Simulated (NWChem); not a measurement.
C3H4F2; SMILES F/C=C(/F)C

```xyz
9

C     -1.4087     0.6372     0.0000
C      0.0561     0.4242     0.0000
F      0.7895     1.5443     0.0000
C      0.7029    -0.7414     0.0000
F      0.0404    -1.8986     0.0000
H     -1.7142     1.2129     0.8883
H     -1.9343    -0.3256     0.0000
H     -1.7142     1.2129    -0.8883
H      1.7912    -0.8319     0.0000
```
Atoms are numbered in this order, from 1.

All runs: NWChem. Pople sets run with spherical d functions. Structure relaxed at the PBE0/def2-SVP level. Ions are spin-unrestricted doublets at the neutral geometry; other ion states weren't tried. Functional: LC-ωPBE (HJS hole) with 6-31G*; rows give the range parameter ω in 1/bohr.

For range parameter (1/bohr) 0.20:

```
Property                               Result
-------------------------------------  ------
vertical ionisation energy, ΔSCF (eV)    9.11
−ε(HOMO) (eV)                            7.93
```

Problem. What are these values for range parameter (1/bohr) 0.35?

Solution. 
| Item | Value |
|---|---|
| vertical ionisation energy, ΔSCF (eV) | 9.30 |
| −ε(HOMO) (eV) | 9.13 |
